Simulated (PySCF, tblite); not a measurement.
# C₄H₁₁BrOSi₂: geometry, infrared bands and NMR shifts

Wanted: the infrared bands and NMR shifts of C₄H₁₁BrOSi₂ (`[SiH3]OC[SiH2]C/C=C/Br`), by calculation.

The runs use tblite 0.8.0 and PySCF 2.14.0, with density-fitted response routines of our own; the level of theory stands in each step. All values are computed, except where a source is named. Atoms are numbered from 0 throughout.

### 1 The starting structure

19 atoms, charge 0, multiplicity 1; geometry from: force field or distance geometry start.

Bonds of the start (Å): Si0–O1 1.65, O1–C2 1.45, C2–Si3 1.88, Si3–C4 1.87, C4–C5 1.50, C5–C6 1.34, C6–Br7 1.86, Si0–H8 1.48, Si0–H9 1.48, Si0–H10 1.49, C2–H11 1.10, C2–H12 1.09, Si3–H13 1.50, Si3–H14 1.50, C4–H15 1.09, C4–H16 1.10, C5–H17 1.09, C6–H18 1.09.

### 2 Optimising the geometry with GFN2-xTB

Job settings and geometry (Å):

```
{"job": {"kind": "relax", "xc": "GFN2-xTB", "basis": "xTB"}, "charge": 0, "multiplicity": 1}
Si    -3.565500     1.064800    -0.213000
O     -1.986000     0.720600     0.111800
C     -1.587200    -0.658900     0.276400
Si     0.222700    -0.930000     0.696500
C      1.329400    -0.108200    -0.562400
C      2.800000    -0.329800    -0.367400
C      3.674700     0.658900    -0.110500
Br     5.500500     0.399400     0.136400
H     -3.947300     0.403100    -1.483300
H     -3.746900     2.533800    -0.328200
H     -4.426900     0.539700     0.881200
H     -2.197400    -1.123500     1.069600
H     -1.799100    -1.189800    -0.654300
H      0.500400    -2.401600     0.722000
H      0.511200    -0.393200     2.064800
H      1.061100    -0.485600    -1.550500
H      1.103100     0.969300    -0.572700
H      3.168100    -1.357300    -0.455400
H      3.375300     1.697400    -0.009300
```

The run is started by

```bash
OMP_NUM_THREADS=1 python probes_run.py task.json out
```

One launch serves the whole session: the jobs run in the order shown.

The program printed:

```text
step      E/eV     max force
  0    -701.69655    1.604
  1    -701.78267    0.851
  2    -701.80827    0.442
  3    -701.81900    0.383
  4    -701.83551    0.328
  5    -701.84320    0.321
  6    -701.85748    0.283
  7    -701.87031    0.237
  8    -701.88113    0.256
  9    -701.88807    0.218
 10    -701.89342    0.175
 11    -701.89825    0.181
 12    -701.90327    0.168
 13    -701.90703    0.135
 14    -701.90987    0.111
 15    -701.91319    0.143
 16    -701.91804    0.209
 17    -701.92382    0.213
 18    -701.92894    0.141
 19    -701.93292    0.120
 20    -701.93657    0.135
 21    -701.94094    0.195
 22    -701.94616    0.214
 23    -701.95074    0.151
 24    -701.95376    0.104
 25    -701.95586    0.114
 26    -701.95782    0.092
 27    -701.95960    0.086
 28    -701.96091    0.079
 29    -701.96178    0.065
 30    -701.96243    0.049
 31    -701.96298    0.069
 32    -701.96346    0.067
 33    -701.96387    0.060
 34    -701.96425    0.066
 35    -701.96464    0.054
 36    -701.96505    0.055
 37    -701.96552    0.060
 38    -701.96600    0.069
 39    -701.96645    0.055
 40    -701.96684    0.059
 41    -701.96725    0.068
 42    -701.96778    0.069
 43    -701.96842    0.084
 44    -701.96901    0.067
 45    -701.96943    0.042
 46    -701.96975    0.040
 47    -701.97009    0.048
 48    -701.97045    0.051
 49    -701.97077    0.040
 50    -701.97105    0.037
 51    -701.97134    0.046
 52    -701.97169    0.048
 53    -701.97206    0.038
 54    -701.97241    0.047
 55    -701.97274    0.043
 56    -701.97306    0.054
 57    -701.97335    0.041
 58    -701.97356    0.030
 59    -701.97370    0.027
 60    -701.97381    0.035
 61    -701.97392    0.032
 62    -701.97402    0.021
 63    -701.97410    0.020
 64    -701.97418    0.024
 65    -701.97428    0.031
 66    -701.97437    0.026
 67    -701.97444    0.021
 68    -701.97451    0.022
 69    -701.97458    0.027
 70    -701.97469    0.039
 71    -701.97481    0.038
 72    -701.97491    0.025
 73    -701.97498    0.021
 74    -701.97502    0.018
 75    -701.97507    0.025
 76    -701.97513    0.026
 77    -701.97520    0.022
 78    -701.97529    0.022
 79    -701.97539    0.027
 80    -701.97550    0.030
 81    -701.97561    0.033
 82    -701.97572    0.027
 83    -701.97585    0.034
 84    -701.97601    0.041
 85    -701.97620    0.042
 86    -701.97644    0.038
 87    -701.97666    0.033
 88    -701.97685    0.030
 89    -701.97700    0.031
 90    -701.97715    0.029
 91    -701.97735    0.029
 92    -701.97758    0.035
 93    -701.97781    0.036
 94    -701.97799    0.030
 95    -701.97813    0.025
 96    -701.97828    0.025
 97    -701.97848    0.049
 98    -701.97869    0.036
 99    -701.97889    0.032
100    -701.97903    0.027
101    -701.97916    0.026
102    -701.97935    0.032
103    -701.97965    0.044
104    -701.97995    0.037
105    -701.98020    0.033
106    -701.98038    0.028
107    -701.98051    0.026
108    -701.98062    0.019
109    -701.98070    0.020
110    -701.98075    0.018
111    -701.98080    0.016
112    -701.98085    0.015
113    -701.98090    0.012
114    -701.98094    0.010
115    -701.98096    0.010
116    -701.98099    0.010
```

Hardware: 1 thread of Arm Neoverse V1, shared host.

Step by step: (not every step is listed)

```
step  energy from step 0 (eV)  largest force (eV/Å)
   0                   0.0000                1.6038
   1                  -0.0861                0.8510
   2                  -0.1117                0.4424
   3                  -0.1224                0.3827
   4                  -0.1390                0.3283
   5                  -0.1467                0.3211
   6                  -0.1609                0.2826
   7                  -0.1738                0.2370
   8                  -0.1846                0.2560
  18                  -0.2324                0.1409
  28                  -0.2644                0.0792
  38                  -0.2695                0.0693
  48                  -0.2739                0.0513
  58                  -0.2770                0.0297
  68                  -0.2780                0.0218
  78                  -0.2787                0.0222
  88                  -0.2803                0.0302
  98                  -0.2821                0.0363
 108                  -0.2841                0.0194
 111                  -0.2843                0.0162
 112                  -0.2843                0.0148
 113                  -0.2844                0.0120
 114                  -0.2844                0.0101
 115                  -0.2844                0.0105
 116                  -0.2844                0.0095
```

Close pairs (by a distance rule), those that changed most:

```
   bond  before (Å)  after (Å)  change (Å)
 Si3–C4       1.867      1.916      +0.050
 C6–Br7       1.861      1.895      +0.035
  O1–C2       1.445      1.411      -0.034
Si3–H14       1.498      1.464      -0.034
 Si0–H9       1.485      1.453      -0.032
Si3–H13       1.498      1.468      -0.030
 C2–Si3       1.878      1.906      +0.029
 Si0–O1       1.649      1.621      -0.028
```

The final coordinates are the input of the step that follows.

### 3 Harmonic vibrations with GFN2-xTB

Job settings and geometry (Å):

```
{"job": {"kind": "ir", "xc": "GFN2-xTB", "basis": "xTB"}, "charge": 0, "multiplicity": 1}
Si    -3.287571     1.167708    -0.199802
O     -1.878867     0.452868     0.164881
C     -1.608314    -0.923563     0.318696
Si     0.251183    -1.033651     0.724350
C      1.202971    -0.197177    -0.713454
C      2.663699    -0.238546    -0.463105
C      3.366504     0.797507    -0.039713
Br     5.218128     0.682230     0.347523
H     -3.787464     0.704072    -1.498915
H     -2.839259     2.549901    -0.205411
H     -4.307045     0.875599     0.812043
H     -2.225975    -1.332536     1.123022
H     -1.885441    -1.457888    -0.595055
H      0.647848    -2.441423     0.850233
H      0.513174    -0.298720     1.963045
H      0.979754    -0.715984    -1.647191
H      0.860952     0.833423    -0.813274
H      3.146447    -1.194929    -0.608512
H      2.959473     1.780361     0.132398
```

The program printed:

```text
mode    cm-1     km/mol
  1      18.8      0.74
  2      29.8      0.12
  3      52.1      1.18
  4      54.0      2.02
  5     101.3      0.45
  6     115.7      2.54
  7     153.1      0.69
  8     175.2      0.56
  9     222.2      2.71
 10     234.2      4.87
 11     280.3      2.33
 12     374.2      7.58
 13     456.4     43.35
 14     567.0      1.73
 15     592.7     51.20
 16     618.7     55.40
 17     658.1     87.89
 18     671.3    131.86
 19     688.4      5.07
 20     739.8     20.20
 21     743.9    120.10
 22     745.6    143.12
 23     769.0    218.13
 24     789.7     69.57
 25     799.3    277.66
 26     812.3     63.93
 27     815.3    310.35
 28     837.2    346.46
 29     984.4     16.51
 30    1056.1     25.47
 31    1120.9    164.10
 32    1128.1     67.88
 33    1184.7     41.56
 34    1199.5     15.82
 35    1219.8     85.36
 36    1283.9      5.61
 37    1285.6      1.53
 38    1448.5      4.31
 39    1480.2      0.77
 40    1668.5      1.75
 41    2213.4    367.38
 42    2231.9    303.11
 43    2247.1    230.13
 44    2266.3    227.25
 45    2352.3    245.72
 46    2903.8     55.52
 47    2930.9     39.11
 48    2970.2     26.48
 49    2990.5     15.35
 50    3073.9     17.87
 51    3093.0     27.51
```

Which atoms move in the most intense modes:

```
cm⁻¹  km/mol                                atoms
 799   277.7          Si3 19 %, H11 17 %, C2 17 %
 815   310.4  Si0 25 %, O1 19 %, C2 14 %, H9 14 %
 837   346.5                    H8 42 %, H10 41 %
2213   367.4                    H8 65 %, H10 31 %
2232   303.1                             H13 95 %
2247   230.1                    H10 65 %, H8 32 %
2266   227.2                             H14 96 %
2352   245.7                              H9 97 %
```

### 4 Nuclear shieldings: PBE0/pcSseg-1

Same as in step 3 but for these lines:

```diff
@@ -1,2 +1,2 @@
-{"job": {"kind": "ir", "xc": "GFN2-xTB", "basis": "xTB"}, "charge": 0, "multiplicity": 1}
+{"job": {"kind": "nmr", "xc": "PBE0", "basis": "pcSseg-1"}, "charge": 0, "multiplicity": 1}
 Si    -3.287571     1.167708    -0.199802
```

Level: GIAO PBE0/pcSseg-1 NMR shielding, non-relativistic, gas phase.

The program printed:

```text
coarse grid: 73248 points
cycle   1  E = -3386.1538470339  dE = -4.749e-01  |g| = 9.712e-01  |ddm| = 3.991e+00
cycle   2  E = -3386.0070208460  dE =  1.468e-01  |g| = 1.171e+00  |ddm| = 1.562e+00
cycle   3  E = -3386.2426706155  dE = -2.356e-01  |g| = 2.752e-01  |ddm| = 1.259e+00
cycle   4  E = -3386.2558029703  dE = -1.313e-02  |g| = 4.539e-02  |ddm| = 2.061e-01
cycle   5  E = -3386.2559933694  dE = -1.904e-04  |g| = 1.947e-02  |ddm| = 4.725e-02
cycle   6  E = -3386.2560844634  dE = -9.109e-05  |g| = 5.168e-03  |ddm| = 2.268e-02
cycle   7  E = -3386.2560901103  dE = -5.647e-06  |g| = 2.000e-03  |ddm| = 5.430e-03
final grid: 152064 points
cycle   8  E = -3386.2560224318  dE =  1.777e-06  |g| = 3.359e-03  |ddm| = 5.278e-03
cycle   9  E = -3386.2560164797  dE =  5.952e-06  |g| = 5.883e-03  |ddm| = 7.905e-03
cycle  10  E = -3386.2560252914  dE = -8.812e-06  |g| = 4.009e-04  |ddm| = 4.956e-03
cycle  11  E = -3386.2560253302  dE = -3.883e-08  |g| = 2.839e-05  |ddm| = 3.616e-04
cycle  12  E = -3386.2560253303  dE = -1.501e-10  |g| = 1.091e-05  |ddm| = 3.769e-05
converged SCF energy = -3386.2560253303

GIAO shielding tensors (ppm)
atom      isotropic    diamagn.    paramagn.     s11        s22        s33       span
  0 Si     380.508     881.388    -500.880    332.938    336.526    472.060    139.123
  1 O      347.910     402.925     -55.014    300.478    349.769    393.484     93.006
  2 C      130.229     249.122    -118.893     98.657    109.006    183.024     84.367
  3 Si     386.115     881.140    -495.025    347.545    386.624    424.175     76.630
  4 C      167.366     252.940     -85.574    144.269    166.390    191.440     47.171
  5 C       43.806     254.885    -211.080    -70.094     59.136    142.375    212.469
  6 C       61.966     249.555    -187.590    -31.769     96.066    121.600    153.369
  7 Br    2110.699    3119.360   -1008.661   1598.039   1827.976   2906.083   1308.044
  8 H       26.857      29.622      -2.765     23.500     25.248     31.822      8.322
  9 H       26.833      30.462      -3.630     22.730     25.619     32.150      9.420
 10 H       26.832      28.972      -2.140     23.537     24.907     32.051      8.514
 11 H       27.997      29.966      -1.969     23.383     27.545     33.062      9.678
 12 H       28.133      31.489      -3.355     23.823     27.528     33.049      9.225
 13 H       27.549      30.029      -2.480     24.090     26.284     32.273      8.184
 14 H       27.683      30.425      -2.743     24.245     27.007     31.796      7.550
 15 H       29.978      32.443      -2.464     24.982     29.325     35.628     10.647
 16 H       29.284      34.610      -5.326     24.335     30.496     33.023      8.688
 17 H       25.380      29.459      -4.078     21.890     23.497     30.755      8.864
 18 H       25.620      29.664      -4.044     20.412     25.675     30.773     10.361
```

Wall time 69 s (1 thread of Arm Neoverse V1, shared host); peak memory 1 GiB.

Shifts follow as δ = σ(reference) − σ, with reference shieldings (ppm) from runs at the same level and on the same kind of geometry: 1H TMS 31.72, 13C TMS 186.9, 29Si TMS 349.2, 17O H2O 336.1, 79Br HBr 2622. The references are single molecules in the gas phase, so shifts against H2O, NH3, PH3, H3PO4 or CFCl3 are not on the usual liquid scales and can be off by tens of ppm. Atoms listed in one row are averaged.

```
      atoms                                  environment  σ (ppm)  δ (ppm)  δ scaled to CDCl3
         C5                                    alkene CH     43.8    143.1              137.8
         C6                                    alkene CH     62.0    125.0              105.2
         C2                   sp3 CH2 bonded to O and Si    130.2     56.7               53.4
         C4                 allylic sp3 CH2 bonded to Si    167.4     19.6               17.2
        H17                     hydrogen on an alkene CH    25.38     6.34               6.08
        H18                     hydrogen on an alkene CH    25.62     6.10               5.85
H8, H9, H10            hydrogen on a silicon bonded to O    26.84     4.88                  –
   H13, H14          hydrogen on a silicon bonded to 2 C    27.62     4.10                  –
   H11, H12    hydrogen on an sp3 CH2 bonded to O and Si    28.07     3.65               3.55
   H15, H16  hydrogen on an allylic sp3 CH2 bonded to Si    29.63     2.09               2.07
        Si0                     silicon bonded to O, 3 H    380.5    -31.4                  –
        Si3                   silicon bonded to 2 C, 2 H    386.1    -37.0                  –
         O1                       oxygen bonded to C, Si    347.9    -11.8                  –
        Br7                          bromine bonded to C     2111      511                  –
```

The scaled column applies a straight-line fit of computed shieldings to shifts measured in CDCl3, with any fitted terms for Cl, Br or S neighbours (root-mean-square error 0.16 ppm for H, 1.9 ppm for C).

Charges from the same density, by scheme (e):

```
atoms  Mulliken    IAO  Hirshfeld  ESP fit
  Si0      0.72   0.88       0.38     0.58
   O1     -0.66  -0.65      -0.22    -0.37
   C2     -0.22  -0.33      -0.08    -0.22
  Si3      0.69   0.79       0.35     0.44
   C4     -0.48  -0.53      -0.15    -0.23
   C5     -0.12  -0.13      -0.05     0.04
   C6     -0.13  -0.24      -0.06    -0.45
  Br7     -0.12   0.00      -0.04    -0.04
```

Mayer bond orders: Si0–O1 0.96, O1–C2 0.84, C2–Si3 0.88, Si3–C4 0.88, C4–C5 1.05, C5–C6 1.81, C6–Br7 1.04.

Orbitals, density, ELF and potential are computed afterwards from the orbital file.

Frontier orbitals at PBE0/pcSseg-1, with the share of their density that lies nearest to each atom:

```
orbital  energy (eV)                                          lies on
   HOMO        -6.80                 Br7 36 %; C5, C6 about 21 % each
   LUMO        -0.14  C5, C6 about 25 % each; H17, H18 about 7 % each
```

ELF in a plane through or near 8 of the atoms.

Ten even steps from '0' (0.00) to '9' (1.00):
```
0000000000000000000000000000
0000000000000000000000000000
0000000000000000000000000000
0000000000000000049981000000
0002320067100000199994000000
0015750199500000089994000000
0048872599600000019982000000
0047226568104102422116620000
0046767325013004875219970000
0047326588212102838279981000
0037882166245122574159960000
0014650033031719453003400000
0001210010022819599200000000
0000000000188325699700000000
0000000000799960188300000000
0000000000899970012000000000
0000000000499940000000000000
0000000000013100000000000000
0000000000000000000000000000
0000000000000000000000000000
```
The map spans 15.5 Å across and 10.3 Å up, centred on the molecule. Atoms in the plane (x, y in Å): O1 (1.9, 0.3), Si3 (-0.3, -1.2), C6 (-3.3, 1.0), Br7 (-5.2, 0.9), H9 (3.0, 2.4), H11 (2.2, -1.7), H13 (-0.8, -2.5), H18 (-2.8, 1.9).

On the surface of density 0.002 e/bohr³ the electrostatic potential runs from -0.78 V near O1 to 1.28 V near H10.

### 5 What came out

| quantity | value |
| --- | --- |
| strongest single infrared mode (GFN2-xTB) | 2213 cm⁻¹, 367 km/mol |
| zero-point energy (GFN2-xTB) | 82.1 kcal/mol |
| 13C shifts against TMS (PBE0/pcSseg-1) | 143.1, 125.0, 56.7, 19.6 ppm |
| 1H shifts against TMS (PBE0/pcSseg-1, means over atoms taken as alike) | 6.34, 6.10, 4.88, 4.10, 3.65, 2.09 ppm |
| 29Si shifts against TMS (PBE0/pcSseg-1) | -31.4, -37.0 ppm |
| 17O shifts against H2O (PBE0/pcSseg-1) | -11.8 ppm |
| 79Br shifts against HBr (PBE0/pcSseg-1) | 511 ppm |
| surface potential, least and greatest | -0.78 V and 1.28 V |

**Reading.** Over 116 steps the energy fell by 0.284 eV; of the close pairs, Si3–C4 changed most, 1.867 to 1.916 Å. No mode is imaginary among the 51: a minimum at this level. The strongest single mode, at 2213 cm⁻¹, moves mainly H8. Unscaled tight-binding wavenumbers are off by several per cent, some by more. Its intensities can rank the bands wrongly. C6 stands next to heavy halogen, whose spin-orbit shielding this run leaves out, so the computed shift lies too far downfield, most of all for carbon beside Br or I. At PBE0/pcSseg-1: Shielding is most anisotropic at Br7 (span 1308 ppm, paramagnetic term -1009 ppm). Spin-orbit coupling is left out, which matters for shieldings and couplings at and beside the heavy atoms.
